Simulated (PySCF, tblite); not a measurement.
# C₇H₁₃BSi: geometry, infrared bands and NMR shifts, part 2 of 2

tblite 0.8.0 and PySCF 2.14.0. Atoms count from 0.

**3. Harmonic vibrations with GFN2-xTB**

Job settings and geometry (Å):

```
{"job": {"kind": "ir", "xc": "GFN2-xTB", "basis": "xTB"}, "charge": 0, "multiplicity": 1}
C     -2.239388    -2.310630    -0.610503
C     -1.345998    -1.675220     0.126215
C     -0.832510    -0.309207    -0.179052
B     -1.051147     0.776581     0.956503
C     -1.131269     2.307914     0.611535
C      0.666098    -0.227295    -0.128237
C      1.550551    -0.740927     0.747104
Si     3.054476    -0.042243    -0.136311
C      1.505410     0.528490    -1.129166
H     -2.600743    -3.291472    -0.351831
H     -2.652505    -1.872977    -1.505311
H     -0.949427    -2.135213     1.020755
H     -1.170399     0.003032    -1.170390
H     -1.099635     0.428300     2.074364
H     -0.362583     2.870498     1.141468
H     -1.046007     2.542132    -0.447134
H     -2.082038     2.712319     0.960011
H      1.338391    -1.344026     1.614427
H      3.811456     1.019656     0.527495
H      3.946298    -0.969241    -0.830872
H      1.388301     0.153129    -2.145181
H      1.292256     1.595786    -1.146739
```

Log:

```text
mode    cm-1     km/mol
  1      40.1      2.87
  2      56.2      0.35
  3      63.9      0.27
  4      92.9      0.39
  5     128.1      1.23
  6     147.7      6.35
  7     155.4      0.11
  8     222.8      0.41
  9     304.2      1.24
 10     376.2      5.50
 11     392.8      3.04
 12     443.5     30.44
 13     453.0     18.24
 14     477.1     38.01
 15     550.2     16.92
 16     608.0    140.29
 17     628.9     14.21
 18     651.2      9.11
 19     696.7     54.55
 20     723.8     76.20
 21     777.4    232.99
 22     785.9      3.66
 23     811.2    217.05
 24     823.8      6.20
 25     834.8      5.86
 26     876.6     29.39
 27     912.2     58.81
 28     940.3     35.78
 29     995.3     24.77
 30    1011.5      8.17
 31    1018.8      9.43
 32    1057.8      5.73
 33    1090.5     23.30
 34    1103.1     25.46
 35    1133.3     24.67
 36    1163.5      7.25
 37    1174.3    198.47
 38    1224.4     68.54
 39    1269.2      5.81
 40    1322.9     19.07
 41    1383.9     33.40
 42    1422.1     12.02
 43    1463.9      2.08
 44    1487.6      1.34
 45    1493.3      4.29
 46    1587.8     75.92
 47    1707.5     39.25
 48    2248.2    458.18
 49    2267.3    284.74
 50    2630.7    117.43
 51    2954.6     28.90
 52    2979.1     48.09
 53    2994.1     25.29
 54    2999.6     36.05
 55    3010.2     24.73
 56    3031.8     32.15
 57    3066.0     20.15
 58    3083.6     54.86
 59    3092.2     34.78
 60    3118.6     67.25
```

The strongest bands and the atoms that carry them (share of the mass-weighted mode):

```
cm⁻¹  km/mol                                  atoms
 608   140.3                     H18 44 %, H19 43 %
 724    76.2  H17 23 %, H20 18 %, H21 14 %, C6 13 %
 777   233.0                     H18 45 %, H19 45 %
 811   217.1   H14 14 %, C6 13 %, B3 12 %, H17 12 %
1174   198.5   B3 28 %, C2 17 %, H12 17 %, H13 14 %
2248   458.2                     H18 83 %, H19 13 %
2267   284.7                     H19 83 %, H18 14 %
2631   117.4                               H13 92 %
```

**4. NMR shieldings: PBE0/pcSseg-1**

The job, as its differences from that of step 3:

```diff
@@ -1,2 +1,2 @@
-{"job": {"kind": "ir", "xc": "GFN2-xTB", "basis": "xTB"}, "charge": 0, "multiplicity": 1}
+{"job": {"kind": "nmr", "xc": "PBE0", "basis": "pcSseg-1"}, "charge": 0, "multiplicity": 1}
 C     -2.239388    -2.310630    -0.610503
```

Level: GIAO PBE0/pcSseg-1 NMR shielding, non-relativistic, gas phase.

Log:

```text
coarse grid: 18376 points
cycle   1  E = -588.1615643070  dE =  1.012e+00  |g| = 5.390e-01  |ddm| = 4.221e+00
cycle   2  E = -588.1448921429  dE =  1.667e-02  |g| = 5.944e-01  |ddm| = 1.077e+00
cycle   3  E = -588.2401016848  dE = -9.521e-02  |g| = 6.120e-02  |ddm| = 6.277e-01
cycle   4  E = -588.2408653373  dE = -7.637e-04  |g| = 3.440e-02  |ddm| = 1.046e-01
cycle   5  E = -588.2411789240  dE = -3.136e-04  |g| = 7.048e-03  |ddm| = 4.143e-02
cycle   6  E = -588.2411895905  dE = -1.067e-05  |g| = 3.515e-03  |ddm| = 1.138e-02
cycle   7  E = -588.2411926405  dE = -3.050e-06  |g| = 5.274e-04  |ddm| = 3.515e-03
final grid: 171432 points
cycle   8  E = -588.2934491083  dE = -5.370e-05  |g| = 8.739e-03  |ddm| = 4.701e-02
cycle   9  E = -588.2934399597  dE =  9.149e-06  |g| = 1.043e-02  |ddm| = 1.986e-02
cycle  10  E = -588.2934693510  dE = -2.939e-05  |g| = 1.768e-03  |ddm| = 1.225e-02
cycle  11  E = -588.2934701249  dE = -7.738e-07  |g| = 3.218e-04  |ddm| = 1.902e-03
cycle  12  E = -588.2934701463  dE = -2.138e-08  |g| = 1.419e-04  |ddm| = 3.874e-04
cycle  13  E = -588.2934701515  dE = -5.209e-09  |g| = 2.763e-05  |ddm| = 1.687e-04
cycle  14  E = -588.2934701517  dE = -1.914e-10  |g| = 6.100e-06  |ddm| = 3.755e-05
converged SCF energy = -588.2934701517

GIAO shielding tensors (ppm)
atom      isotropic    diamagn.    paramagn.     s11        s22        s33       span
  0 C       72.268     252.967    -180.699    -33.916     91.939    158.782    192.698
  1 C       37.419     255.332    -217.913    -82.489     48.381    146.365    228.854
  2 C      117.883     247.925    -130.042     91.089    121.475    141.087     49.998
  3 B       32.702     192.716    -160.014    -32.626     12.876    117.857    150.483
  4 C      174.546     253.129     -78.583    154.967    183.131    185.541     30.574
  5 C       21.113     264.107    -242.994    -92.891     21.475    134.755    227.646
  6 C       42.844     255.460    -212.616    -61.398     32.649    157.280    218.678
  7 Si     400.329     881.740    -481.410    363.820    398.027    439.140     75.320
  8 C      163.284     251.651     -88.368    147.979    152.026    189.846     41.867
  9 H       26.649      28.441      -1.792     23.835     25.289     30.824      6.989
 10 H       26.586      31.921      -5.336     23.564     25.565     30.628      7.064
 11 H       25.177      32.880      -7.702     22.569     24.160     28.803      6.234
 12 H       28.071      35.628      -7.557     25.362     27.699     31.150      5.788
 13 H       25.285      32.072      -6.787     20.516     27.025     28.312      7.796
 14 H       30.749      30.584       0.165     27.449     28.654     36.143      8.694
 15 H       30.877      33.173      -2.296     27.473     30.803     34.356      6.883
 16 H       30.844      28.697       2.148     26.885     28.278     37.370     10.484
 17 H       25.576      34.375      -8.799     23.321     24.710     28.697      5.376
 18 H       26.859      29.793      -2.934     23.883     25.039     31.656      7.773
 19 H       26.863      29.658      -2.795     23.975     24.780     31.834      7.859
 20 H       29.699      31.709      -2.010     26.733     27.699     34.665      7.932
 21 H       29.792      32.625      -2.833     26.458     29.095     33.824      7.367
```

Wall time 89 s (1 thread of Arm Neoverse N1, shared host); peak memory 1 GiB.

The references, computed at this level on geometries of the same kind, shield at (ppm): 1H TMS 31.72, 13C TMS 186.9, 29Si TMS 349.2, 11B BF3·OEt2 100.1. Their shielding less the atom's gives the shift. The references are single molecules in the gas phase. Atoms listed in one row are averaged.

```
        atoms                                                environment  σ (ppm)  δ (ppm)  δ scaled to CDCl3
           C5                            fully substituted alkene carbon     21.1    165.8              159.9
           C1                                                  alkene CH     37.4    149.5              144.0
           C6                                                  alkene CH     42.8    144.1              138.7
           C0                                       terminal =CH2 carbon     72.3    114.7              110.0
           C2                                 allylic sp3 CH bonded to B    117.9     69.0               65.5
           C8                               allylic sp3 CH2 bonded to Si    163.3     23.6               21.2
           C4                                  methyl carbon bonded to B    174.5     12.4               10.2
          H11                                   hydrogen on an alkene CH    25.18     6.54               6.27
          H13                          hydrogen on a boron bonded to 2 C    25.28     6.43                  –
          H17                                   hydrogen on an alkene CH    25.58     6.14               5.89
          H10                         hydrogen on a terminal =CH2 carbon    26.59     5.13               4.94
           H9                         hydrogen on a terminal =CH2 carbon    26.65     5.07               4.88
          H18  hydrogen on a silicon bonded to 2 C, in a 4-membered ring    26.86     4.86                  –
          H19  hydrogen on a silicon bonded to 2 C, in a 4-membered ring    26.86     4.85                  –
          H12                  hydrogen on an allylic sp3 CH bonded to B    28.07     3.65               3.54
          H20                hydrogen on an allylic sp3 CH2 bonded to Si    29.70     2.02               2.01
          H21                hydrogen on an allylic sp3 CH2 bonded to Si    29.79     1.92               1.92
H14, H15, H16                    hydrogen on a methyl carbon bonded to B    30.82     0.89               0.95
           B3                                     boron bonded to 2 C, H     32.7     67.4                  –
          Si7           silicon bonded to 2 C, 2 H, in a 4-membered ring    400.3    -51.2                  –
```

The scaled column applies a straight-line fit of computed shieldings to shifts measured in CDCl3 (root-mean-square error 0.16 ppm for H, 1.9 ppm for C).

The run also stored atomic charges by several schemes (e):

```
atoms  Mulliken    IAO  Hirshfeld  ESP fit
   C0     -0.15  -0.34      -0.12    -0.48
   C1     -0.14  -0.11      -0.04    -0.19
   C2     -0.29  -0.26      -0.09    -0.02
   B3      0.35   0.20       0.17     0.43
   C4     -0.52  -0.57      -0.19    -0.65
   C5     -0.28   0.07       0.04     0.32
   C6     -0.28  -0.45      -0.15    -0.57
  Si7      0.67   0.75       0.34     0.63
   C8     -0.40  -0.53      -0.16    -0.61
```

Mayer bond orders: C0–C1 1.99, C1–C2 1.03, C2–B3 0.90, B3–C4 1.07, C2–C5 0.93, C5–C6 1.73, C6–Si7 0.94, Si7–C8 0.91, C8–C5 1.01.

Ring of atoms C5, C6, Si7, C8: NICS(0) 1.4, NICS(1) -2.5, NICS(1)zz 3.2 ppm (means of both faces).

**5. What came out**

The summary covers parts 1 to 2.

```
                                                              quantity                                                                 value
                             strongest single infrared mode (GFN2-xTB)                                                 2248 cm⁻¹, 458 km/mol
                                          zero-point energy (GFN2-xTB)                                                        108.0 kcal/mol
                                13C shifts against TMS (PBE0/pcSseg-1)                      165.8, 149.5, 144.1, 114.7, 69.0, 23.6, 12.4 ppm
1H shifts against TMS (PBE0/pcSseg-1, means over atoms taken as alike)  6.54, 6.43, 6.14, 5.13, 5.07, 4.86, 4.85, 3.65, 2.02, 1.92, 0.89 ppm
                           11B shifts against BF3·OEt2 (PBE0/pcSseg-1)                                                              67.4 ppm
                               29Si shifts against TMS (PBE0/pcSseg-1)                                                             -51.2 ppm
```

What this shows: Relaxing lowered the energy by 1.008 eV in 285 steps; the close pair that moved most is Si7–C8, from 1.804 to 1.926 Å. All 60 modes are real, so the xTB geometry is a minimum. The strongest single mode, at 2248 cm⁻¹, moves mainly H18. Unscaled tight-binding wavenumbers are off by several per cent, some by more. Its intensities can rank the bands wrongly.
